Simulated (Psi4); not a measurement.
# C2H9NSi (SMILES CN(C)[SiH3]) at B2PLYP/6-31G(d) (density fitting, density fitting for correlation, spherical functions, sweep point 3)

Aim: the vertical singlet–triplet gap of C2H9NSi at B2PLYP/6-31G* (density fitting, density fitting for correlation, spherical functions, sweep point 3), from 2 runs. 

The results are computed with Psi4 1.11.

## Step 1: Starting point

C2H9NSi: 13 atoms, total charge 0, spin state singlet. SMILES: `CN(C)[SiH3]`. The coordinates come from a PBE0-D4/def2-TZVP relaxation.

Bond lengths: C1–N2 1.442 Å, N2–C3 1.442 Å, N2–Si4 1.717 Å, C1–H5 1.101 Å, C1–H6 1.097 Å, C1–H7 1.092 Å, C3–H8 1.097 Å, C3–H9 1.101 Å, C3–H10 1.092 Å, Si4–H11 1.497 Å, Si4–H12 1.487 Å, Si4–H13 1.487 Å. Some angles: C1–N2–C3 113.7°, C1–N2–Si4 120.9°, C3–N2–Si4 120.9°, N2–C1–H5 112.8°, N2–C1–H6 110.4°, N2–C1–H7 110.5°, N2–C3–H8 110.4°, N2–C3–H9 112.8°, N2–C3–H10 110.5°, N2–Si4–H11 115.3°.

## Step 2: A single-point energy at B2PLYP/6-31G(d) (density fitting, density fitting for correlation, spherical functions, sweep point 3)

Contents of job.inp:

```
memory 1600 MB

molecule molecule1 {
  0 1
  C     -0.853400     1.051500    -0.567400
  N     -0.064300     0.101400     0.176900
  C      1.257300     0.576800     0.503700
  Si    -0.404400    -1.580400     0.101900
  H     -0.416100     1.292500    -1.548500
  H     -0.947500     1.991500    -0.009400
  H     -1.860700     0.663700    -0.735400
  H      1.197400     1.509100     1.079000
  H      1.870100     0.778300    -0.388400
  H      1.787100    -0.156700     1.115700
  H      0.068700    -2.275300    -1.137100
  H     -1.879700    -1.752300     0.167000
  H      0.265600    -2.234700     1.256700
  symmetry c1
}

set reference rks
set puream true
set scf_type df
set dft_radial_points 99
set dft_spherical_points 590
set num_frozen_docc 8

energy("b2plyp/6-31G*")
```

On the command line:

```sh
$ psi4 job.inp job.out -n 1
```

job.out:

```text
[...]
  Running in c1 symmetry.
[...]
  Nuclear repulsion =  180.635291661471058
[...]
  Multiplicity = 1
[...]
  Nalpha       = 21
  Nbeta        = 21
[...]
    Number of basis functions: 78
[...]
   @DF-RKS iter   1:  -425.20390902524423   -4.64814e-01   7.06612e-03 ADIIS/DIIS
[...]
   @DF-RKS iter   7:  -425.36784811752159   -1.85657e-07   8.66633e-07 DIIS
[...]
    Orbital Energies [Eh]
    ---------------------
    Doubly Occupied:
       1A    -67.223471     2A    -14.823583     3A    -10.638237
       4A    -10.638216     5A     -5.627240     6A     -3.880565
       7A     -3.880425     8A     -3.879702     9A     -1.024802
      10A     -0.812803    11A     -0.726088    12A     -0.608694
      13A     -0.524674    14A     -0.519562    15A     -0.515322
      16A     -0.454255    17A     -0.433233    18A     -0.409848
      19A     -0.393804    20A     -0.393089    21A     -0.271663
[...]
  @DF-RKS Final Energy:  -425.36784811752159
   => Energetics <=
    Nuclear Repulsion Energy =            180.6352916614710580
    One-Electron Energy =                -942.2188748984028734
    Two-Electron Energy =                 356.3472072478264181
    DFT Exchange-Correlation Energy =     -20.1314721284161173
    Empirical Dispersion Energy =           0.0000000000000000
    VV10 Nonlocal Energy =                  0.0000000000000000
    Total Energy =                       -425.3678481175215893
[...]
 Multipole Moments:
 ------------------------------------------------------------------------------------
     Multipole            Electronic (a.u.)      Nuclear  (a.u.)        Total (a.u.)
 ------------------------------------------------------------------------------------
 L = 1.  Multiply by 2.5417464519 to convert [e a0] to [Debye]
 Dipole X            :         -0.7658967            0.8914319            0.1255352
 Dipole Y            :         -2.1039823            2.4339578            0.3299755
 Dipole Z            :          0.5762737           -0.6775964           -0.1013228
 Magnitude           :                                                    0.3672999
[...]
```

Wall time 11 s (1 thread of Intel Xeon 6975P-C (Granite Rapids), shared host); peak memory 0.98 GiB.

## Step 3: The triplet at the same level

Contents of calc.in:

```
memory 1600 mb

molecule mol {
  0 3
  C     -0.853400     1.051500    -0.567400
  N     -0.064300     0.101400     0.176900
  C      1.257300     0.576800     0.503700
  Si    -0.404400    -1.580400     0.101900
  H     -0.416100     1.292500    -1.548500
  H     -0.947500     1.991500    -0.009400
  H     -1.860700     0.663700    -0.735400
  H      1.197400     1.509100     1.079000
  H      1.870100     0.778300    -0.388400
  H      1.787100    -0.156700     1.115700
  H      0.068700    -2.275300    -1.137100
  H     -1.879700    -1.752300     0.167000
  H      0.265600    -2.234700     1.256700
  symmetry c1
}

set globals {
  reference            uks
  puream               true
  scf_type             df
  dft_radial_points    99
  dft_spherical_points 590
  num_frozen_docc      8
  maxiter              100
}

energy_value, wavefunction = energy('b2plyp/6-31G*', return_wfn=True)
print_variables()
```

On the command line:

```sh
$ psi4 -i calc.in -o calc.out -n 1
```

calc.out:

```text
[...]
  Running in c1 symmetry.
[...]
  Nuclear repulsion =  180.635291661471058
[...]
  Multiplicity = 3
[...]
  Nalpha       = 22
  Nbeta        = 20
[...]
    Number of basis functions: 78
[...]
   @DF-UKS iter   1:  -425.02090583222099   -2.81811e-01   5.60176e-03 DIIS/ADIIS
[...]
   @DF-UKS iter  10:  -425.15417160734444   -8.42363e-08   7.13684e-07 DIIS
[...]
   @S^2 Observed:                2.009140722E+00
[...]
    Orbital Energies [Eh]
    ---------------------
    Alpha Occupied:
       1A    -67.201351     2A    -14.965131     3A    -10.682425
       4A    -10.682407     5A     -5.606800     6A     -3.862282
       7A     -3.858868     8A     -3.858760     9A     -1.143746
      10A     -0.872987    11A     -0.794419    12A     -0.655777
      13A     -0.614468    14A     -0.595917    15A     -0.534107
      16A     -0.507802    17A     -0.481156    18A     -0.468566
      19A     -0.425942    20A     -0.372931    21A     -0.360416
      22A     -0.042431
    Alpha Virtual:
      23A      0.119916    24A      0.124126    25A      0.140214
[...]
  @DF-UKS Final Energy:  -425.15417160734444
   => Energetics <=
    Nuclear Repulsion Energy =            180.6352916614710580
    One-Electron Energy =                -940.7676769263049437
    Two-Electron Energy =                 355.0606172027568732
    DFT Exchange-Correlation Energy =     -20.0824035452674856
    Empirical Dispersion Energy =           0.0000000000000000
    VV10 Nonlocal Energy =                  0.0000000000000000
    Total Energy =                       -425.1541716073444377
[...]
 Multipole Moments:
 ------------------------------------------------------------------------------------
     Multipole            Electronic (a.u.)      Nuclear  (a.u.)        Total (a.u.)
 ------------------------------------------------------------------------------------
 L = 1.  Multiply by 2.5417464519 to convert [e a0] to [Debye]
 Dipole X            :         -0.3399142            0.8914319            0.5515177
 Dipole Y            :         -0.0775933            2.4339578            2.3563645
 Dipole Z            :          0.6349382           -0.6775964           -0.0426582
 Magnitude           :                                                    2.4204225
[...]
```

It took 20 s on 1 thread of Intel Xeon 6975P-C (Granite Rapids), shared host; peak memory 0.98 GiB.

## Step 4: Summary of results

Level: B2PLYP/6-31G* (density fitting, density fitting for correlation, spherical functions, sweep point 3), 8 core orbitals frozen.

```
                                                         quantity          value
                                            singlet: total energy  -425.53372 Eh
                       singlet: HOMO energy (SCF part's orbitals)       -7.39 eV
                       singlet: LUMO energy (SCF part's orbitals)        2.31 eV
                     singlet: HOMO–LUMO gap (SCF part's orbitals)        9.71 eV
                                            triplet: total energy  -425.31762 Eh
triplet: HOMO energy (SCF part's orbitals) (highest over α and β)       -1.15 eV
                                                    triplet: ⟨S²⟩          2.009
                 vertical energy of the triplet above the singlet       5.881 eV
```

What this shows: At this shape the triplet lies 5.88 eV (567 kJ/mol) above the singlet.
